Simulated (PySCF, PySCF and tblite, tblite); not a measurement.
# C₆H₇FN₂Si: telling isomers apart by computed NMR, part 2 of 4

PySCF and tblite. Atoms count from 0. The steps go on from the part before.

## 8. GFN2-xTB relaxation, isomer C, conformer 1

The job: settings as JSON, then the geometry in Å.

```
{"job": {"xc": "GFN2-xTB", "basis": "xTB", "kind": "relax"}, "charge": 0, "multiplicity": 1}
N     -2.996600     2.147100    -1.218100
C     -2.072300     1.552700    -0.905400
C     -0.921400     0.803300    -0.459100
C      0.399400     1.143300    -0.652700
C      1.166100     0.108800    -0.037700
Si     3.024400     0.034500    -0.002000
C      0.300900    -0.814100     0.483500
N     -0.973300    -0.377500     0.232800
C     -2.186400    -1.078100     0.629300
F     -2.850600    -1.554900    -0.455900
H      0.758900     2.018600    -1.159200
H      3.564400     1.126600     0.849200
H      3.480500    -1.260300     0.575100
H      3.594700     0.182700    -1.369000
H      0.475800    -1.737200     1.020000
H     -2.840900    -0.373300     1.176200
H     -1.930600    -1.910200     1.283100
```

Log:

```text
step      E/eV     max force
  0    -780.42878    2.070
  1    -780.46750    3.353
  2    -780.51623    1.499
  3    -780.54696    0.492
  4    -780.55472    0.217
  5    -780.56061    0.121
  6    -780.56177    0.086
  7    -780.56299    0.089
  8    -780.56378    0.093
  9    -780.56479    0.073
 10    -780.56546    0.067
 11    -780.56611    0.070
 12    -780.56693    0.089
 13    -780.56806    0.116
 14    -780.56924    0.085
 15    -780.57020    0.067
 16    -780.57105    0.079
 17    -780.57202    0.101
 18    -780.57309    0.101
 19    -780.57411    0.089
 20    -780.57515    0.087
 21    -780.57640    0.094
 22    -780.57799    0.123
 23    -780.57977    0.115
 24    -780.58150    0.144
 25    -780.58337    0.170
 26    -780.58558    0.155
 27    -780.58763    0.139
 28    -780.58891    0.074
 29    -780.58938    0.069
 30    -780.58980    0.087
 31    -780.59026    0.066
 32    -780.59119    0.052
 33    -780.59189    0.074
 34    -780.59281    0.081
 35    -780.59362    0.076
 36    -780.59466    0.073
 37    -780.59568    0.065
 38    -780.59658    0.067
 39    -780.59731    0.073
 40    -780.59793    0.059
 41    -780.59843    0.084
 42    -780.59899    0.060
 43    -780.59955    0.038
 44    -780.59955    0.038
 45    -780.59967    0.062
 46    -780.59979    0.137
 47    -780.60000    0.038
 48    -780.60013    0.059
 49    -780.60039    0.077
 50    -780.60061    0.054
 51    -780.60087    0.042
 52    -780.60107    0.036
 53    -780.60122    0.040
 54    -780.60133    0.028
 55    -780.60145    0.024
 56    -780.60155    0.031
 57    -780.60161    0.023
 58    -780.60166    0.016
 59    -780.60172    0.026
 60    -780.60180    0.039
 61    -780.60187    0.036
 62    -780.60192    0.020
 63    -780.60196    0.018
 64    -780.60201    0.031
 65    -780.60207    0.036
 66    -780.60211    0.024
 67    -780.60214    0.012
 68    -780.60217    0.018
 69    -780.60220    0.028
 70    -780.60223    0.024
 71    -780.60225    0.010
 72    -780.60227    0.009
 73    -780.60229    0.022
 74    -780.60231    0.027
 75    -780.60233    0.020
 76    -780.60235    0.012
 77    -780.60236    0.014
 78    -780.60238    0.024
 79    -780.60240    0.024
 80    -780.60242    0.013
 81    -780.60243    0.012
 82    -780.60245    0.020
 83    -780.60246    0.020
 84    -780.60248    0.014
 85    -780.60249    0.009
 86    -780.60250    0.012
 87    -780.60252    0.021
 88    -780.60254    0.023
 89    -780.60256    0.017
 90    -780.60258    0.009
 91    -780.60260    0.021
 92    -780.60262    0.024
 93    -780.60263    0.015
 94    -780.60264    0.008
 95    -780.60265    0.012
 96    -780.60266    0.020
 97    -780.60267    0.020
 98    -780.60268    0.010
 99    -780.60269    0.005
100    -780.60269    0.009
101    -780.60269    0.012
102    -780.60270    0.007
103    -780.60270    0.006
104    -780.60271    0.008
105    -780.60271    0.016
106    -780.60272    0.020
107    -780.60273    0.013
108    -780.60274    0.005
109    -780.60274    0.006
110    -780.60275    0.008
111    -780.60275    0.032
112    -780.60275    0.006
113    -780.60276    0.004
```

Gain 0.174 eV; displacement 0.24 Å root mean square.

## 9. Shieldings, isomer C, conformer 1: PBE0/6-31G*

The job: settings as JSON, then the geometry in Å.

```
{"job": {"xc": "PBE0", "basis": "6-31G*", "kind": "nmr", "pop": false}, "charge": 0, "multiplicity": 1}
N     -3.004779     2.188148    -1.026213
C     -2.067511     1.584261    -0.749747
C     -0.925365     0.858472    -0.403184
C      0.403343     1.167875    -0.598587
C      1.179240     0.121536    -0.053983
Si     3.050377     0.004038    -0.037282
C      0.282828    -0.786955     0.458126
N     -0.988082    -0.349371     0.262257
C     -2.175789    -1.054888     0.585329
F     -2.453858    -1.997583    -0.377275
H      0.773753     2.051489    -1.079823
H      3.585662     1.098942     0.776133
H      3.414294    -1.288509     0.544736
H      3.547601     0.111393    -1.409953
H      0.467848    -1.721186     0.951567
H     -3.034082    -0.373035     0.618517
H     -2.062479    -1.602596     1.529471
```

Log:

```text
coarse grid: 15696 points
cycle   1  E = -730.9743961776  dE =  1.788e+00  |g| = 7.259e-01  |ddm| = 4.477e+00
cycle   2  E = -730.6932731641  dE =  2.811e-01  |g| = 1.370e+00  |ddm| = 2.077e+00
cycle   3  E = -731.0792966810  dE = -3.860e-01  |g| = 1.990e-01  |ddm| = 1.474e+00
cycle   4  E = -731.0867126006  dE = -7.416e-03  |g| = 8.434e-02  |ddm| = 2.373e-01
cycle   5  E = -731.0880248259  dE = -1.312e-03  |g| = 2.975e-02  |ddm| = 1.058e-01
cycle   6  E = -731.0882337002  dE = -2.089e-04  |g| = 7.364e-03  |ddm| = 3.540e-02
cycle   7  E = -731.0882457146  dE = -1.201e-05  |g| = 1.347e-03  |ddm| = 7.600e-03
cycle   8  E = -731.0882461090  dE = -3.944e-07  |g| = 4.113e-04  |ddm| = 1.661e-03
final grid: 150368 points
cycle   9  E = -731.0089986124  dE = -3.393e-05  |g| = 8.088e-03  |ddm| = 2.866e-02
cycle  10  E = -731.0089905932  dE =  8.019e-06  |g| = 1.051e-02  |ddm| = 1.807e-02
cycle  11  E = -731.0090143012  dE = -2.371e-05  |g| = 1.443e-03  |ddm| = 1.011e-02
cycle  12  E = -731.0090147077  dE = -4.065e-07  |g| = 5.078e-04  |ddm| = 1.889e-03
cycle  13  E = -731.0090147578  dE = -5.005e-08  |g| = 1.741e-04  |ddm| = 5.610e-04
cycle  14  E = -731.0090147637  dE = -5.950e-09  |g| = 6.661e-05  |ddm| = 2.085e-04
cycle  15  E = -731.0090147647  dE = -9.372e-10  |g| = 2.168e-05  |ddm| = 7.909e-05
converged SCF energy = -731.0090147647

GIAO shielding tensors (ppm)
atom      isotropic    diamagn.    paramagn.     s11        s22        s33       span
  0 N      -21.403     345.173    -366.576   -186.524    -99.966    222.280    408.804
  1 C       93.729     257.715    -163.986     -6.962     -1.185    289.334    296.296
  2 C       93.083     254.843    -161.760     31.758    107.522    139.969    108.211
  3 C       71.521     260.323    -188.802     -6.444     57.797    163.211    169.655
  4 C       90.551     254.803    -164.252     33.376     55.090    183.188    149.811
  5 Si     465.578     883.892    -418.315    440.561    463.252    492.920     52.360
  6 C       69.198     260.485    -191.288      0.652     70.806    136.135    135.483
  7 N       90.712     331.372    -240.661     27.579     58.020    186.536    158.957
  8 C      112.460     239.230    -126.770     90.609    102.373    144.399     53.790
  9 F      360.771     469.483    -108.712    278.689    351.027    452.597    173.908
 10 H       25.454      30.412      -4.958     22.304     25.519     28.539      6.236
 11 H       27.725      29.125      -1.400     24.343     25.917     32.916      8.573
 12 H       27.792      29.557      -1.764     23.896     27.001     32.480      8.585
 13 H       27.711      29.171      -1.460     24.198     26.109     32.824      8.626
 14 H       25.508      32.211      -6.702     21.539     26.542     28.444      6.905
 15 H       26.096      27.744      -1.648     22.008     27.185     29.095      7.086
 16 H       26.426      27.816      -1.391     22.509     26.484     30.283      7.774
```

It took 21 s on 1 thread of Arm Neoverse V2, shared host.

Key values: HOMO -6.92 eV, LUMO -0.86 eV; dipole 3.99 D.

## 10. Averages, isomer C: properties at PBE0/6-31G*

The job: settings as JSON, then the geometry in Å.

```
{"job": {"study": "conf", "smiles": "N#Cc1cc([SiH3])cn1CF", "search": {"seed": 4633, "n_embed": 60, "ff_keep": 14, "window": 2.5, "nmax": 4, "temps": [250, 298.15, 350], "t_ref": 298.15, "order": 0.001}, "level": {"nmr": {"xc": "PBE0", "basis": "6-31G*"}}, "kind": "conf"}, "charge": 0, "multiplicity": 1}
N     -3.004779     2.188148    -1.026213
C     -2.067511     1.584261    -0.749747
C     -0.925365     0.858472    -0.403184
C      0.403343     1.167875    -0.598587
C      1.179240     0.121536    -0.053983
Si     3.050377     0.004038    -0.037282
C      0.282828    -0.786955     0.458126
N     -0.988082    -0.349371     0.262257
C     -2.175789    -1.054888     0.585329
F     -2.453858    -1.997583    -0.377275
H      0.773753     2.051489    -1.079823
H      3.585662     1.098942     0.776133
H      3.414294    -1.288509     0.544736
H      3.547601     0.111393    -1.409953
H      0.467848    -1.721186     0.951567
H     -3.034082    -0.373035     0.618517
H     -2.062479    -1.602596     1.529471
```

Log:

```text
conformer  sym    E(xTB)   E(DFT)   G(298.15 K)  weight  dipole/D
    1     C1      0.000    0.000    0.000   1.0000    3.986

mean shielding (ppm) by class
class atoms           250 K   298.15 K      350 K
  0 N  0            -21.404    -21.404    -21.404
  1 C  1             93.729     93.729     93.729
  2 C  2             93.083     93.083     93.083
  3 C  3             71.521     71.521     71.521
  4 C  4             90.552     90.552     90.552
  5 Si 5            465.577    465.577    465.577
  6 C  6             69.198     69.198     69.198
  7 N  7             90.712     90.712     90.712
  8 C  8             112.46     112.46     112.46
  9 F  9            360.771    360.771    360.771
 10 H  10            25.454     25.454     25.454
 11 H  11,12,13      27.743     27.743     27.743
 12 H  14            25.509     25.509     25.509
 13 H  15,16         26.261     26.261     26.261
```

The search (ETKDG and KDG, MMFF94s, GFN2-xTB) embedded 60 structures, kept 3 distinct ones after the force field and 1 after xTB; 1 was carried on (window 2.5 kcal/mol at the search's own energies). Energies: PBE0/6-31G* with D3(BJ).

The conformers at 298 K:

```csv
no.,group,mirror pair,ΔE xTB,ΔE DFT,ΔG,weight (%),μ (D),C2–N7–C8–F9 (°),"A, B, C (GHz)"
1,C1,yes,0.00,0.00,0.00,100.0,3.99,95,"1.86, 0.71, 0.54"
```

Energies in kcal/mol. ΔG holds xTB vibrations and rotation, symmetry numbers and mirror pairs.

Shifts against references run at the same level (¹⁹F CFCl3 192.5, ²⁹Si TMS 415.5, ¹H TMS 32.41, ¹³C TMS 196.4, ¹⁵N NH3 261.4 ppm of shielding), by class of atoms, at 298 K:

```csv
atoms,environment,average
C6,aromatic CH next to a ring nitrogen,127.2
C3,aromatic CH,124.9
C4,substituted aromatic carbon,105.8
C2,substituted aromatic carbon next to a ring nitrogen,103.3
C1,nitrile carbon,102.7
C8,sp3 CH2 bonded to F and N,83.9
H10,hydrogen on an aromatic CH,6.96
H14,hydrogen on an aromatic CH next to a ring nitrogen,6.90
"H15, H16",hydrogen on an sp3 CH2 bonded to F and N,6.15
"H11, H12, H13",hydrogen on a silicon bonded to C,4.67
N0,nitrile nitrogen,282.8
N7,pyrrole-type ring nitrogen,170.7
Si5,"silicon bonded to C, 3 H",-50.1
F9,fluorine on an sp3 carbon,-168.2
```

Effective distances for nuclear Overhauser effects, ⟨r⁻⁶⟩^(−1/6) over all pairs of two classes (Å): H14···H15 2.87; H11···H14 3.48; H10···H11 3.63.

## 11. GFN2-xTB relaxation, isomer D, conformer 1

The job: settings as JSON, then the geometry in Å.

```
{"job": {"xc": "GFN2-xTB", "basis": "xTB", "kind": "relax"}, "charge": 0, "multiplicity": 1}
C     -0.869900    -1.894700    -0.252500
N      0.014600    -0.777400    -0.078400
C      1.354500    -0.869700     0.000800
C      1.890600     0.398300     0.166900
C      3.244900     0.732800     0.293200
N      4.353900     1.007000     0.396900
C      0.774800     1.265300     0.181600
F      0.819500     2.595900     0.323100
C     -0.380700     0.532600     0.028000
Si    -2.123900     1.228100    -0.009200
H     -1.587400    -1.944600     0.568700
H     -1.420200    -1.805400    -1.191500
H     -0.285400    -2.813800    -0.270700
H      1.868600    -1.808800    -0.061200
H     -2.471600     1.688400     1.358000
H     -3.040800     0.137100    -0.430600
H     -2.150900     2.336400    -0.990900
```

Log:

```text
step      E/eV     max force
  0    -780.72829    0.379
  1    -780.73399    0.267
  2    -780.73913    0.168
  3    -780.73948    0.152
  4    -780.73987    0.129
  5    -780.74010    0.046
  6    -780.74015    0.024
  7    -780.74019    0.011
  8    -780.74020    0.010
  9    -780.74022    0.020
 10    -780.74024    0.023
 11    -780.74026    0.015
 12    -780.74027    0.014
 13    -780.74029    0.015
 14    -780.74031    0.019
 15    -780.74033    0.018
 16    -780.74035    0.010
 17    -780.74037    0.014
 18    -780.74040    0.018
 19    -780.74044    0.023
 20    -780.74050    0.024
 21    -780.74057    0.025
 22    -780.74065    0.025
 23    -780.74077    0.038
 24    -780.74098    0.042
 25    -780.74135    0.067
 26    -780.74192    0.093
 27    -780.74271    0.093
 28    -780.74358    0.055
 29    -780.74409    0.091
 30    -780.74336    0.123
 31    -780.74492    0.071
 32    -780.74529    0.045
 33    -780.74633    0.095
 34    -780.74737    0.096
 35    -780.74896    0.123
 36    -780.75250    0.090
 37    -780.75537    0.079
 38    -780.74193    0.507
 39    -780.75641    0.076
 40    -780.75714    0.078
 41    -780.75299    0.377
 42    -780.75970    0.070
 43    -780.76086    0.064
 44    -780.76203    0.167
 45    -780.76326    0.055
 46    -780.76380    0.050
 47    -780.76473    0.060
 48    -780.76505    0.050
 49    -780.76566    0.042
 50    -780.76608    0.047
 51    -780.76647    0.066
 52    -780.76681    0.076
 53    -780.76723    0.076
 54    -780.76773    0.063
 55    -780.76818    0.041
 56    -780.76846    0.032
 57    -780.76857    0.029
 58    -780.76868    0.035
 59    -780.76878    0.031
 60    -780.76911    0.026
 61    -780.76921    0.023
 62    -780.76939    0.025
 63    -780.76952    0.022
 64    -780.76966    0.022
 65    -780.76975    0.021
 66    -780.76980    0.048
 67    -780.76984    0.068
 68    -780.76990    0.017
 69    -780.76998    0.034
 70    -780.77003    0.033
 71    -780.77007    0.016
 72    -780.77010    0.011
 73    -780.77012    0.020
 74    -780.77014    0.017
 75    -780.77016    0.010
 76    -780.77018    0.013
 77    -780.77021    0.022
 78    -780.77024    0.024
 79    -780.77026    0.016
 80    -780.77028    0.010
 81    -780.77030    0.023
 82    -780.77034    0.032
 83    -780.77039    0.029
 84    -780.77042    0.016
 85    -780.77044    0.008
 86    -780.77045    0.012
 87    -780.77046    0.010
 88    -780.77046    0.004
 89    -780.77046    0.005
 90    -780.77047    0.007
 91    -780.77047    0.009
 92    -780.77048    0.006
 93    -780.77048    0.005
 94    -780.77049    0.006
 95    -780.77049    0.007
 96    -780.77050    0.006
 97    -780.77050    0.006
 98    -780.77051    0.007
 99    -780.77051    0.009
100    -780.77052    0.010
101    -780.77053    0.007
102    -780.77054    0.006
103    -780.77054    0.006
104    -780.77055    0.007
105    -780.77055    0.005
106    -780.77055    0.003
```

Hardware: 1 thread of Arm Neoverse V2, shared host.

Gain 0.042 eV; displacement 0.46 Å root mean square.

## 12. Shieldings, isomer D, conformer 1: PBE0/6-31G*

The job: settings as JSON, then the geometry in Å.

```
{"job": {"xc": "PBE0", "basis": "6-31G*", "kind": "nmr", "pop": false}, "charge": 0, "multiplicity": 1}
C     -0.898432    -1.862402    -0.069213
N      0.016001    -0.758845    -0.000745
C      1.355415    -0.863910     0.057128
C      1.908123     0.407326     0.098081
C      3.268947     0.732366     0.162971
N      4.383855     0.996795     0.214882
C      0.803831     1.289437     0.058700
F      0.873476     2.626016     0.079482
C     -0.361843     0.560406    -0.003109
Si    -2.126723     1.186506    -0.079011
H     -1.640991    -1.789063     0.726473
H     -1.420183    -1.868649    -1.028355
H     -0.347614    -2.795024     0.040694
H      1.857413    -1.811661     0.067851
H     -2.840882     0.682400     1.100225
H     -2.750361     0.635166    -1.287907
H     -2.089558     2.640688    -0.106069
```

Log:

```text
coarse grid: 15696 points
cycle   1  E = -731.0094890491  dE =  1.802e+00  |g| = 5.904e-01  |ddm| = 4.505e+00
cycle   2  E = -730.8459592688  dE =  1.635e-01  |g| = 1.061e+00  |ddm| = 1.892e+00
cycle   3  E = -731.0799338030  dE = -2.340e-01  |g| = 1.968e-01  |ddm| = 1.315e+00
cycle   4  E = -731.0879484320  dE = -8.015e-03  |g| = 6.958e-02  |ddm| = 2.267e-01
cycle   5  E = -731.0888252426  dE = -8.768e-04  |g| = 2.348e-02  |ddm| = 7.924e-02
cycle   6  E = -731.0889450007  dE = -1.198e-04  |g| = 6.666e-03  |ddm| = 2.811e-02
cycle   7  E = -731.0889556785  dE = -1.068e-05  |g| = 1.904e-03  |ddm| = 8.554e-03
cycle   8  E = -731.0889565225  dE = -8.440e-07  |g| = 4.324e-04  |ddm| = 2.138e-03
final grid: 150368 points
cycle   9  E = -731.0087845663  dE = -3.413e-05  |g| = 7.807e-03  |ddm| = 3.385e-02
cycle  10  E = -731.0087749117  dE =  9.655e-06  |g| = 1.066e-02  |ddm| = 1.853e-02
cycle  11  E = -731.0087990883  dE = -2.418e-05  |g| = 1.632e-03  |ddm| = 1.155e-02
cycle  12  E = -731.0087996633  dE = -5.750e-07  |g| = 4.314e-04  |ddm| = 2.093e-03
cycle  13  E = -731.0087997011  dE = -3.781e-08  |g| = 1.375e-04  |ddm| = 4.392e-04
cycle  14  E = -731.0087997040  dE = -2.886e-09  |g| = 7.343e-05  |ddm| = 1.809e-04
cycle  15  E = -731.0087997051  dE = -1.075e-09  |g| = 2.630e-05  |ddm| = 8.681e-05
cycle  16  E = -731.0087997053  dE = -1.614e-10  |g| = 4.357e-06  |ddm| = 2.708e-05
converged SCF energy = -731.0087997053

GIAO shielding tensors (ppm)
atom      isotropic    diamagn.    paramagn.     s11        s22        s33       span
  0 C      159.470     248.522     -89.052    137.598    144.030    196.783     59.185
  1 N      116.267     328.085    -211.817     23.084    120.483    205.235    182.151
  2 C       72.596     258.874    -186.278     11.998     69.006    136.784    124.786
  3 C      113.266     260.245    -146.979     71.421    101.894    166.482     95.060
  4 C       93.939     255.752    -161.813     -6.241     -3.919    291.977    298.218
  5 N      -11.370     344.790    -356.161   -170.999   -106.459    243.347    414.345
  6 C       39.358     252.188    -212.830    -19.496     48.371     89.200    108.696
  7 F      332.246     471.521    -139.275    247.610    319.504    429.624    182.014
  8 C       96.171     257.428    -161.257     48.326     88.650    151.536    103.210
  9 Si     479.124     884.792    -405.668    467.878    477.629    491.866     23.988
 10 H       28.695      30.288      -1.594     23.684     27.975     34.425     10.740
 11 H       28.685      30.100      -1.415     24.147     27.136     34.772     10.626
 12 H       29.013      29.665      -0.652     23.868     28.605     34.566     10.699
 13 H       25.771      30.207      -4.437     22.595     26.812     27.904      5.309
 14 H       27.786      30.383      -2.597     24.166     26.233     32.960      8.793
 15 H       27.783      30.444      -2.661     24.098     26.392     32.858      8.760
 16 H       27.669      29.826      -2.157     23.508     27.205     32.294      8.787
```

Wall time 21 s (1 thread of Arm Neoverse V2, shared host).

Key values: HOMO -6.78 eV, LUMO -0.25 eV; dipole 6.95 D.

## 13. The ensemble, isomer D: properties at PBE0/6-31G*

The job: settings as JSON, then the geometry in Å.

```
{"job": {"study": "conf", "smiles": "Cn1cc(C#N)c(F)c1[SiH3]", "search": {"seed": 4633, "n_embed": 60, "ff_keep": 14, "window": 2.5, "nmax": 4, "temps": [250, 298.15, 350], "t_ref": 298.15, "order": 0.001}, "level": {"nmr": {"xc": "PBE0", "basis": "6-31G*"}}, "kind": "conf"}, "charge": 0, "multiplicity": 1}
C     -0.898432    -1.862402    -0.069213
N      0.016001    -0.758845    -0.000745
C      1.355415    -0.863910     0.057128
C      1.908123     0.407326     0.098081
C      3.268947     0.732366     0.162971
N      4.383855     0.996795     0.214882
C      0.803831     1.289437     0.058700
F      0.873476     2.626016     0.079482
C     -0.361843     0.560406    -0.003109
Si    -2.126723     1.186506    -0.079011
H     -1.640991    -1.789063     0.726473
H     -1.420183    -1.868649    -1.028355
H     -0.347614    -2.795024     0.040694
H      1.857413    -1.811661     0.067851
H     -2.840882     0.682400     1.100225
H     -2.750361     0.635166    -1.287907
H     -2.089558     2.640688    -0.106069
```

Log:

```text
conformer  sym    E(xTB)   E(DFT)   G(298.15 K)  weight  dipole/D
    1     C1      0.000    0.000    0.000   1.0000    6.952

mean shielding (ppm) by class
class atoms           250 K   298.15 K      350 K
  0 C  0             159.47     159.47     159.47
  1 N  1            116.267    116.267    116.267
  2 C  2             72.596     72.596     72.596
  3 C  3            113.266    113.266    113.266
  4 C  4             93.939     93.939     93.939
  5 N  5             -11.37     -11.37     -11.37
  6 C  6             39.358     39.358     39.358
  7 F  7            332.246    332.246    332.246
  8 C  8             96.171     96.171     96.171
  9 Si 9            479.124    479.124    479.124
 10 H  10,11,12      28.797     28.797     28.797
 11 H  13             25.77      25.77      25.77
 12 H  14,15,16      27.746     27.746     27.746
```

The search (ETKDG and KDG, MMFF94s, GFN2-xTB) embedded 60 structures, kept 1 distinct ones after the force field and 1 after xTB; 1 was carried on (window 2.5 kcal/mol at the search's own energies). Energies: PBE0/6-31G* with D3(BJ).

Conformer by conformer (298 K):

```csv
no.,group,mirror pair,ΔE xTB,ΔE DFT,ΔG,weight (%),μ (D),"A, B, C (GHz)"
1,C1,no,0.00,0.00,0.00,100.0,6.95,"1.99, 0.82, 0.59"
```

Energies in kcal/mol. ΔG holds xTB vibrations and rotation, symmetry numbers and mirror pairs.

Shifts against references run at the same level (¹⁹F CFCl3 192.5, ²⁹Si TMS 415.5, ¹H TMS 32.41, ¹³C TMS 196.4, ¹⁵N NH3 261.4 ppm of shielding), by class of atoms, at 298 K:

```csv
atoms,environment,average
C6,aromatic carbon bearing fluorine,157.0
C2,aromatic CH next to a ring nitrogen,123.8
C4,nitrile carbon,102.4
C8,substituted aromatic carbon next to a ring nitrogen,100.2
C3,substituted aromatic carbon,83.1
C0,methyl carbon bonded to N,36.9
H13,hydrogen on an aromatic CH next to a ring nitrogen,6.64
"H14, H15, H16",hydrogen on a silicon bonded to C,4.67
"H10, H11, H12",hydrogen on a methyl carbon bonded to N,3.61
N5,nitrile nitrogen,272.8
N1,pyrrole-type ring nitrogen,145.2
F7,aryl fluorine,-139.7
Si9,"silicon bonded to C, 3 H",-63.6
```

Effective distances for nuclear Overhauser effects, ⟨r⁻⁶⟩^(−1/6) over all pairs of two classes (Å): H10···H13 2.81; H10···H14 3.41.

[end of part 2 of 4]
